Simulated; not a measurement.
# Bi: a closer look at a trial structure

This session takes a relaxed cell of Bi and sets out to see whether it has a gap, which orbitals make up the states near it and how charge is shared and repeat the electronic structure at other levels of theory.

Computed with an electronic-structure code (DFT PBE, scalar-relativistic, plane waves, PAW, unless a step names another level, unless a step's input says otherwise).

2 further runs of the same task are left out: 1 that didn't finish, 1 set aside as unsound or not needed.

### Step 1. The system as given

It takes space group P4/mmm (No. 123, tetragonal). The conventional cell has a = 3.272 Å, b = 3.272 Å, c = 3.283 Å, α = 90.00°, β = 90.00°, γ = 90.00°. Bi (site symmetry 4/mmm) is surrounded by 6 Bi at 3.27 to 3.28 Å.

Structure file:

```cif
data_structure
_symmetry_space_group_name_H-M 'P 1'
_symmetry_Int_Tables_number 1
_cell_length_a 3.2720
_cell_length_b 3.2720
_cell_length_c 3.2832
_cell_angle_alpha 90.000
_cell_angle_beta 90.000
_cell_angle_gamma 90.000
_cell_volume 35.15
loop_
_atom_site_label
_atom_site_type_symbol
_atom_site_fract_x
_atom_site_fract_y
_atom_site_fract_z
_atom_site_occupancy
Bi1 Bi 0.00000 0.00000 0.00000 1
```

The cell was relaxed beforehand at this level, from a database cell with other species swapped in; it is a trial structure. At a tolerance of 0.05 Å it has space group Pm-3m (No. 221); it has 35.15 Å³/atom, an uncorrected energy of +0.04 eV/atom over the standard state.

### Step 2. Bands, states and charges

The input, input.yaml:

```yaml
crystal:
  lattice:
    - [3.2720227759, 0.0, 0.0]
    - [0.0, 3.2720227759, 0.0]
    - [0.0, 0.0, 3.2831549137]
  atoms:
    - { symbol: Bi, position: [0.0, 0.0, 0.0] }
basis:
  ecutwfc: 420
kpoints:
  mp_grid: { grid: [18, 18, 16] }
  band_path:
    path:
      - [[0.0, 0.0, 0.0], [0.0, 0.5, 0.0], [0.5, 0.5, 0.0], [0.0, 0.0, 0.0], [0.0, 0.0, 0.5], [0.0, 0.5, 0.5], [0.5, 0.5, 0.5], [0.0, 0.0, 0.5]]
      - [[0.0, 0.5, 0.0], [0.0, 0.5, 0.5]]
      - [[0.5, 0.5, 0.0], [0.5, 0.5, 0.5]]
    npoints: 14
hamiltonian:
  xc: pbe
scf:
  occupations: { method: gaussian, width: 0.1 }
  n_extra_bands: 6
output:
  forces: true
  stress: true
  eigenvalues: true
  populations: true
  dos: { projected: true, de: 0.02, nscf_kmesh: { grid: [22, 22, 20] } }
  bader: true
```

Launch:

```sh
$ dft run input.yaml --threads 1 --pin off --max-ram 2048MiB --backend cpu --events-out ev --progress --plain --runs-dir out
```

What it wrote, shortened:

```text
Warning: RAYON_NUM_THREADS=1 ignored (pool sized by the plan → 1); use --threads N
scf.n_extra_bands = 6 over 8 filled bands (N_el = 15.0): the run solves 14 bands
[...]
Pseudopotentials: kind: paw
Pseudopotential: Bi, paw, valence charge 15, recommended cutoff 420 eV (normal), Bi.paw
Functional definition: PBE
[...]
Crystal: 1 atoms, lattice volume = 35.150 Å³
Basis set: ecut = 420 eV, 707 PW (Γ), exchange–correlation on 48×48×48 points (8 copies of the dense FFT grid, shifted against one another)
Bands: 14, of which v1, the nominal top of the filled ones, is band 8 counted from 1 (7 counted from 0)
Symmetry: 16 space group operations
Space group: P4/mmm (ITA 123), of the structure as read, at distance tolerance 3.3e-5 Å
k-points: 495 of 5184
[...]
SCF iter   1: F=—  HF=-12396.508758 eV  |F-HF|=—  |Δ(HF+E_count)|=         —  Δρ=6.97e-4  dr2=1.66e-4  ethr=1.77e-3  ⟨swp⟩=5.3  Hψ=38763  notcnv=0  defer=238
[...]
SCF iter   6: F=-12396.508240 eV  HF=-12396.508240 eV  |F-HF|=1.28e-9  |Δ(HF+E_count)|=   8.73e-7  Δρ=2.75e-6  dr2=3.08e-9  ethr=6.67e-10  ⟨swp⟩=9.5  Hψ=36770  notcnv=0
[...]
NSCF: frozen V_eff on 129 k-points
NSCF: frozen V_eff on 858 k-points
SCF converged after 6 iterations
Free energy (F): -12396.508240 eV
[...]
E sigma→0 (E₀):  -12396.506822 eV
Entropy (-TS):   -0.002836 eV (-2.836 meV/atom)
Fermi energy:    9.705442 eV
[...]
--- Forces (eV/Å), atoms counted from 1 ---
  atom   1  Bi    -0.00000000     0.00000000     0.00000000
[...]
--- Stress (GPa, compression-positive) ---
        0.004867       0.000000       0.000000
        0.000000       0.004867       0.000000
        0.000000       0.000000       0.021087
  P = ⅓ Tr σ = 0.0103 GPa (0.103 kbar)
--- Band table (eV; the first three rows and the last of 495) ---
  k-point 0: bands = ["-13.2175", "-13.2140", "-12.9166", "-12.9166", "-12.9146", "-3.2404", "12.7503", "12.8375", "12.8375", "15.9267", "17.4439", "17.4956", "26.4277", "26.4799"]
[...]
--- Löwdin populations: 1 site ---
  site symbol       q [e]
     0     Bi     14.9712
  spilling = 0.001921 (of n_electrons = 15.000000)
--- Bader charges: 1 site ---
  site symbol  charge [e]  shift [e]
     0     Bi      0.0000     0.0000
  estimated error of the sums over rays = 8.2e-7 e
```

Run time: 35 s. Hardware: 1 thread of Arm Neoverse V1, shared host; peak memory 0.53 GiB.

By site:

| atom | Löwdin electrons | Bader charge (e) | Bader volume (Å³) |
| --- | --- | --- | --- |
| Bi1 | 14.97 | +0.00 | 35.1 |

bands.tsv at the labelled points (eV, zero at the Fermi level; the bands nearest the Fermi level):

| point | band 6 | band 7 | band 8 | band 9 | band 10 | band 11 |
| --- | --- | --- | --- | --- | --- | --- |
| Γ | -12.95 | 3.04 | 3.13 | 3.13 | 6.22 | 7.74 |
| X | -11.12 | -4.82 | 4.86 | 4.95 | 9.64 | 9.76 |
| M | -9.32 | -3.00 | -3.00 | 2.81 | 6.73 | 11.87 |
| Γ | -12.95 | 3.04 | 3.13 | 3.13 | 6.22 | 7.74 |
| Z | -11.16 | -4.81 | 4.92 | 4.92 | 9.69 | 9.78 |
| R | -9.36 | -3.03 | -2.99 | 2.80 | 6.79 | 11.89 |
| A | -7.53 | -1.32 | -1.32 | -1.28 | 5.38 | 5.40 |
| Z | -11.16 | -4.81 | 4.92 | 4.92 | 9.69 | 9.78 |
| X | -11.12 | -4.82 | 4.86 | 4.95 | 9.64 | 9.76 |
| R | -9.36 | -3.03 | -2.99 | 2.80 | 6.79 | 11.89 |
| M | -9.32 | -3.00 | -3.00 | 2.81 | 6.73 | 11.87 |
| A | -7.53 | -1.32 | -1.32 | -1.28 | 5.38 | 5.40 |

States per cell in windows of 1 eV, from dos.tsv and pdos.tsv (zero at the Fermi level):

| from | to | total | Bi 6p |
| --- | --- | --- | --- |
| -8 | -7 | 0.02 | 0.00 |
| -7 | -6 | 0.00 | 0.00 |
| -6 | -5 | 0.00 | 0.00 |
| -5 | -4 | 0.18 | 0.17 |
| -4 | -3 | 0.54 | 0.53 |
| -3 | -2 | 0.86 | 0.82 |
| -2 | -1 | 0.79 | 0.74 |
| -1 | 0 | 0.62 | 0.57 |
| 0 | 1 | 0.56 | 0.51 |
| 1 | 2 | 0.53 | 0.49 |
| 2 | 3 | 0.55 | 0.51 |
| 3 | 4 | 0.77 | 0.56 |
| 4 | 5 | 0.85 | 0.48 |
| 5 | 6 | 0.61 | 0.22 |

A further 12 or so states lie below the table's range.

### Step 3. Level of theory: r2SCAN

Changes to input.yaml since step 2:

```diff
@@ -8,3 +8,3 @@
 basis:
-  ecutwfc: 420
+  ecutwfc: 500
 kpoints:
@@ -18,3 +18,3 @@
 hamiltonian:
-  xc: pbe
+  xc: r2scan
 scf:
@@ -29 +29,5 @@
   bader: true
+  write_density: true
+  write_potential: true
+  elf: true
+  volumetric_format: npy
```

Launch:

```sh
$ dft run input.yaml --threads 1 --pin off --max-ram 2048MiB --backend cpu --events-out ev --progress --plain --runs-dir out
```

What it wrote:

```text
Warning: RAYON_NUM_THREADS=1 ignored (pool sized by the plan → 1); use --threads N
scf.n_extra_bands = 6 over 8 filled bands (N_el = 15.0): the run solves 14 bands
Engine: dft, aarch64-unknown-linux-gnu
[... 1 set-up line as earlier in the session ...]
Pseudopotential: Bi, paw, valence charge 15, recommended cutoff 500 eV (meta_gga), Bi.paw
Functional definition: r2SCAN
  parameter k0 = 0.174
  parameter k1 = 0.065
  parameter a1 = 4.9479
  exchange = r2scan_x(k0 = k0, k1 = k1, a1 = a1)
  correlation = r2scan_c
Crystal: 1 atoms, lattice volume = 35.150 Å³
Basis set: ecut = 500 eV, 895 PW (Γ), exchange–correlation on 96×96×96 points (64 copies of the dense FFT grid, shifted against one another)
Bands: 14, of which v1, the nominal top of the filled ones, is band 8 counted from 1 (7 counted from 0)
[... 2 set-up lines as earlier in the session ...]
k-points: 495 of 5184
Non-local potential: Bi, projectors of the file, l = 0: 2, l = 1: 2, l = 2: 2, l = 3: 2
PAW form: soft (Blöchl's): semilocal exchange-correlation on the pseudo side does not see the compensation charge
PAW frozen core: Bi, regenerated for the run's functional (the file was generated under x = pbe(κ = 0.804, μ = 0.2195149727645171), c = pbe(β = 0.06672455060314922))
PAW one-centre angular grid: Bi, 590 points (default); XC on 160 Gauss nodes
Initial density: superposition of atomic densities (neutral atoms: chi_scale 0, normalization atom), corrected by the library's trained network
Initial wavefunctions: pseudopotential atomic-orbital guess
Functional: x = r2scan, c = r2scan; τ floored in thin density (d = 2e-4 eV/Å³)
SCF iter   1: F=—  HF=-12410.983455 eV  |F-HF|=—  |Δ(HF+E_count)|=         —  Δρ=2.59e-3  dr2=1.25e-3  dr2_τ=1.59e-4  ethr=1.77e-3  ⟨swp⟩=6.1  Hψ=41756  notcnv=0  defer=236
preconditioner: auto → none  [metal: Δε(μ)=0.003 eV  Ē_g=27.087 eV  σ=0.100 eV  W_gap=0.02  n_scr=6 (ndim 8)  ℏωp=24.3 eV  f_vac=0.002  D(μ)=0.55/eV (n_scr^D=0)  sad-step TF]
SCF iter   2: F=—  HF=-12410.986590 eV  |F-HF|=—  |Δ(HF+E_count)|=   3.14e-3  Δρ=1.37e-3  dr2=4.28e-4  dr2_τ=3.31e-5  ethr=8.36e-6  ⟨swp⟩=2.5  Hψ=15069  notcnv=0  defer=350
SCF iter   3: F=—  HF=-12410.986973 eV  |F-HF|=—  |Δ(HF+E_count)|=   3.83e-4  Δρ=2.03e-4  dr2=6.04e-6  dr2_τ=1.32e-6  ethr=2.85e-6  ⟨swp⟩=2.7  Hψ=8939  notcnv=0  defer=350
SCF iter   4: F=—  HF=-12410.986976 eV  |F-HF|=—  |Δ(HF+E_count)|=   2.53e-6  Δρ=3.94e-5  dr2=2.88e-7  dr2_τ=2.53e-8  ethr=4.03e-8  ⟨swp⟩=2.2  Hψ=7977  notcnv=0  defer=350
iter 5 did not close the SCF: its close was put off for the readings that it lacked (scf_convergence_deferred on its scf_iter line)
SCF iter   5: F=-12410.986976 eV  HF=-12410.986976 eV  |F-HF|=5.28e-9  |Δ(HF+E_count)|=   2.46e-7  Δρ=5.94e-6  dr2=8.83e-9  dr2_τ=3.47e-10  ethr=1.92e-9  ⟨swp⟩=2.2  Hψ=9437  notcnv=0  defer=350
SCF iter   6: F=-12410.986976 eV  HF=-12410.986976 eV  |F-HF|=2.40e-10  |Δ(HF+E_count)|=   9.04e-9  Δρ=9.89e-7  dr2=1.87e-10  dr2_τ=7.91e-12  ethr=5.89e-11  ⟨swp⟩=12.3  Hψ=49862  notcnv=0
SCF 1 converged in 6 iterations: F = -12410.986976 eV  dr2 = 1.87e-10
NSCF: frozen V_eff on 129 k-points
NSCF: frozen V_eff on 858 k-points
SCF converged after 6 iterations
Free energy (F): -12410.986976 eV
Harris-Foulkes:  -12410.986976 eV  (|F-HF|=2.40e-10)
Internal energy: -12410.984211 eV  (E = F + TS)
E sigma→0 (E₀):  -12410.985593 eV
Entropy (-TS):   -0.002765 eV (-2.765 meV/atom)
Fermi energy:    9.609958 eV
--- Per-component energies (eV) ---
  E_band       = -119.386684
  E_kinetic    = 300.734404
  E_local      = -1542.471956  (includes V_loc(G=0)·N_el)
  E_nonlocal   = 561.002106
  E_hartree    = 501.185472
  E_xc         = -140.201116
  E_vxc        = -155.700385  (∫ρ·V_xc dr)
  E_paw        = -10688.973271  (= ΣΔE_a)
  E_vpaw       = -296.189332  (= ΣTr[D̂ρ^β])
  E_aug_tail   = -0.000278  (compensation charges beyond the density's cutoff)
  E_vtau       = 10.867973  (kinetic-family band-sum trace: ∫τ·v_τ [+ j·A + Jᵃ·Aᵃ] dr)
  E_ewald      = -1403.135120
  E_core_change = 0.875547  (= ΣΔE_core)
  E_smearing   = -0.002765  (= −TS)
  E_closure    = 0.000000  (closes the sum)
  Σ components = -12410.986976   (vs F -12410.986976, Δ=0.00e0)
--- Forces (eV/Å), atoms counted from 1 ---
  atom   1  Bi     0.00000000     0.00000000     0.00000000
  max |Σ_I F_I| component: 6.16e-32 eV/Å
--- Stress (GPa, compression-positive) ---
       -0.972065       0.000000       0.000000
        0.000000      -0.972065       0.000000
        0.000000       0.000000      -1.105641
  P = ⅓ Tr σ = -1.0166 GPa (-10.166 kbar)
--- Band table (eV; the first three rows and the last of 495) ---
  k-point 0: bands = ["-14.1114", "-14.1092", "-13.7832", "-13.7832", "-13.7799", "-3.9162", "12.7970", "12.8906", "12.8906", "16.5397", "17.7581", "17.8105", "27.2046", "27.2609"]
  k-point 1: bands = ["-14.1109", "-14.0989", "-13.7864", "-13.7864", "-13.7797", "-3.8666", "12.0968", "12.9459", "12.9459", "16.8249", "17.8507", "18.3118", "26.8258", "27.1402"]
  k-point 2: bands = ["-14.1095", "-14.0698", "-13.7954", "-13.7954", "-13.7790", "-3.7194", "10.7068", "13.1079", "13.1079", "17.1127", "17.9717", "19.8313", "25.9583", "26.6390"]
  k-point 494: bands = ["-13.9612", "-13.9610", "-13.9610", "-13.6580", "-13.6515", "1.9610", "8.1129", "8.1129", "8.1559", "15.3998", "15.4167", "15.4167", "16.6025", "32.5471"]
--- Löwdin populations: 1 site ---
  site symbol       q [e]
     0     Bi     14.9701
  spilling = 0.001995 (of n_electrons = 15.000000)
--- Bader charges: 1 site ---
  site symbol  charge [e]  shift [e]
     0     Bi      0.0000     0.0000
  estimated error of the sums over rays = 9.2e-7 e
```

It took 68 s on 1 thread of Arm Neoverse V1, shared host; peak memory 0.64 GiB.

Per atom:

| atom | Löwdin electrons | Bader charge (e) | Bader volume (Å³) |
| --- | --- | --- | --- |
| Bi1 | 14.97 | +0.00 | 35.1 |

From bands.tsv, the levels nearest the Fermi level at the path's corners, in eV from the Fermi level:

```
point  band 6  band 7  band 8  band 9  band 10  band 11
    Γ  -13.53    3.19    3.28    3.28     6.93     8.15
    X  -11.58   -5.05    5.10    5.20    10.26    10.53
    M   -9.62   -3.21   -3.21    3.16     7.10    12.62
    Γ  -13.53    3.19    3.28    3.28     6.93     8.15
    Z  -11.62   -5.05    5.16    5.16    10.30    10.57
    R   -9.66   -3.24   -3.20    3.14     7.17    12.65
    A   -7.65   -1.50   -1.50   -1.45     5.79     5.81
    Z  -11.62   -5.05    5.16    5.16    10.30    10.57
    X  -11.58   -5.05    5.10    5.20    10.26    10.53
    R   -9.66   -3.24   -3.20    3.14     7.17    12.65
    M   -9.62   -3.21   -3.21    3.16     7.10    12.62
    A   -7.65   -1.50   -1.50   -1.45     5.79     5.81
```

Counts of states by energy window (eV from the Fermi level), total and by projection:

```
from  to  total  Bi 6p
  -8  -7   0.01   0.00
  -7  -6   0.00   0.00
  -6  -5   0.00   0.00
  -5  -4   0.25   0.25
  -4  -3   0.62   0.60
  -3  -2   0.81   0.77
  -2  -1   0.73   0.68
  -1   0   0.58   0.53
   0   1   0.53   0.48
   1   2   0.50   0.46
   2   3   0.51   0.47
   3   4   0.67   0.54
   4   5   0.77   0.48
   5   6   0.65   0.27
```

A further 12 or so states lie below the table's range.

Density in a lattice plane of the grid's cell (edges 3.27 and 3.28 Å, at 0.000 of the third edge), which holds Bi.

Ten even steps from '0' (0.05 e/Å³) to '9' (8.18 e/Å³):
```
987643100000000000134678
776542100000000000124567
655421100000000000112455
333211000000000000011233
111100000000000000000111
000000000000000000000000
000000000000000000000000
000000000000000000000000
000000000000000000000000
000000000000000000000000
000000000000000000000000
000000000000000000000000
000000000000000000000000
000000000000000000000000
111100000000000000000111
333211000000000000011233
655421100000000000112455
776542100000000000124567
987643100000000000134678
998753200000000000235789
```
Columns run along the first of these edges and rows up along the second, over one cell in 24 and 20 even steps from the bottom left corner. Atoms in the plane (fractional): Bi at (0.00, 0.00).

ELF in the same plane.

Ten even steps from '0' (0.08) to '9' (0.44):
```
200147999999999999974100
001368999999999999986310
234689999998889999998643
667899999987778999999876
999999999876567899999999
999999998754445789999999
999999886532223568899999
999998764321112346789999
999987643210001234678999
999886542100000124568899
999987643210001234678999
999998764321112346789999
999999886532223568899999
999999998754445789999999
999999999876567899999999
667899999987778999999876
234689999998889999998643
001368999999999999986310
200147999999999999974100
930037999999999999973003
```
Columns run along the first of these edges and rows up along the second, over one cell in 24 and 20 even steps from the bottom left corner. Atoms in the plane (fractional): Bi at (0.00, 0.00).

Both are smooth fields of the valence electrons: close to the nuclei they are not physical.

### Step 4. A run with other settings

The input, input.yaml:

```yaml
crystal:
  lattice:
    - [3.2720227759, 0.0, 0.0]
    - [0.0, 3.2720227759, 0.0]
    - [0.0, 0.0, 3.2831549137]
  atoms:
    - { symbol: Bi, position: [0.0, 0.0, 0.0] }
basis:
  ecutwfc: 500
  xc_grid: 4
kpoints:
  mp_grid: { grid: [18, 18, 16], shift: [0.5, 0.5, 0.5] }
hamiltonian:
  xc: r2scan
scf:
  occupations: { method: gaussian, width: 0.1 }
  convergence: { dr2_threshold: 0.0001 }
output:
  forces: true
  eigenvalues: true
  stress: true
```

Launch:

```sh
$ dft run input.yaml --threads 1 --pin off --max-ram 2048MiB --backend cpu --events-out ev --progress --plain --runs-dir out
```

What it wrote, shortened:

```text
Warning: scf.convergence.dr2_threshold = 1e-4 eV is looser than this run's default, which is 1e-7 eV or tighter. The error in the forces grows as the threshold's square root, so leave the key out unless less accurate forces are enough
Warning: output.stress: scf.convergence.dr2_threshold = 1e-4 eV is looser than the 1e-10 eV advised for a printed stress (1e-10 eV for each atom of the cell: 1). What an SCF threshold leaves in a stress goes as its square root, and in the free energy as the threshold itself, and one [...]
Warning: RAYON_NUM_THREADS=1 ignored (pool sized by the plan → 1); use --threads N
[...]
[... 3 set-up lines as earlier in the session ...]
[...]
Crystal: 1 atoms, lattice volume = 35.150 Å³
Basis set: ecut = 500 eV, 895 PW (Γ), exchange–correlation on 96×96×96 points (64 copies of the dense FFT grid, shifted against one another)
Bands: 12, of which v1, the nominal top of the filled ones, is band 8 counted from 1 (7 counted from 0)
[... 2 set-up lines as earlier in the session ...]
k-points: 360 of 5184
[...]
SCF iter   1: F=—  HF=-12410.983710 eV  |F-HF|=—  |Δ(HF+E_count)|=         —  Δρ=2.57e-3  dr2=1.21e-3  dr2_τ=1.58e-4  ethr=1.77e-3  ⟨swp⟩=6.0  Hψ=26377  notcnv=0
[...]
SCF iter   6: F=-12410.987285 eV  HF=-12410.987285 eV  |F-HF|=2.51e-10  |Δ(HF+E_count)|=   8.65e-9  Δρ=9.51e-7  dr2=1.75e-10  dr2_τ=7.09e-12  ethr=5.45e-11  ⟨swp⟩=3.7  Hψ=18840  notcnv=0
[...]
SCF converged after 6 iterations
Free energy (F): -12410.987285 eV
[...]
E sigma→0 (E₀):  -12410.985949 eV
Entropy (-TS):   -0.002672 eV (-2.672 meV/atom)
Fermi energy:    9.593919 eV
[...]
--- Forces (eV/Å), atoms counted from 1 ---
  atom   1  Bi     0.00000000     0.00000000     0.00000000
[...]
--- Stress (GPa, compression-positive) ---
       -0.885502       0.000000       0.000000
        0.000000      -0.885502       0.000000
        0.000000       0.000000      -1.340732
  P = ⅓ Tr σ = -1.0372 GPa (-10.372 kbar)
--- Band table (eV; the first three rows and the last of 360) ---
  k-point 0: bands = ["-14.1124", "-14.1030", "-13.7853", "-13.7841", "-13.7840", "-3.8843", "12.6193", "12.7431", "12.7694", "16.8009", "17.9555", "17.9845"]
[...]
```

Run time: 19 s. Hardware: 1 thread of Arm Neoverse V1, shared host; peak memory 0.49 GiB.

### Step 5. A look at that input

The program finished normally, with warnings (force scf threshold loose, stress scf threshold loose). Its log warns: «scf.convergence.dr2_threshold = 1e-4 eV is looser than this run's default, which is 1e-7 eV or tighter. The error in the forces grows as the threshold's square root ...»

The threshold asked is loose, but the program put off the close and ended at dr2 = 1.7e-10, so little accuracy was lost here.

The way back: delete scf.convergence.dr2_threshold (the default then holds).

| run | ending | energy change | pressure (GPa) | gap (eV) | force (eV/Å) | cycles | time |
| --- | --- | --- | --- | --- | --- | --- | --- |
| step 3 | converged | 0 | -1.0 | 0.00 | 0.00 | 6 | 68 s |
| altered | converged | -0.3 meV/atom | -1.0 | 0.00 | 0.00 | 6 | 19 s |

Changing the k-point mesh and convergence setting hardly moves the energy: -0.3 meV/atom.

### Step 6. Comparison of the levels of theory

| level | gap (eV) | pressure (GPa) | CPU time | against the first |
| --- | --- | --- | --- | --- |
| PBE | 0.00 | 0.0 | 35 s | × 1 |
| r2SCAN | 0.00 | -1.0 | 68 s | × 1.9 |

All at the geometry relaxed with the first.

### Step 7. Outcome

| quantity | value |
| --- | --- |
| gap | none (metal) |
| states at the Fermi level | 0.58 per eV per cell |
| Bader charges | Bi +0.00 e |
| gap (r2SCAN) | none (metal) |
| states at the Fermi level (r2SCAN) | 0.55 per eV per cell |
| Bader charges (r2SCAN) | Bi +0.00 e |

In words: There is no gap at this level. Of the projected weight within 0.25 eV of the Fermi level, the largest part is Bi 6p (93 %). All levels find a metal. At this fixed cell r2SCAN gives -1.0 GPa, so it would relax to a smaller volume. Spin-orbit coupling is left out, which matters for the bands of Bi.
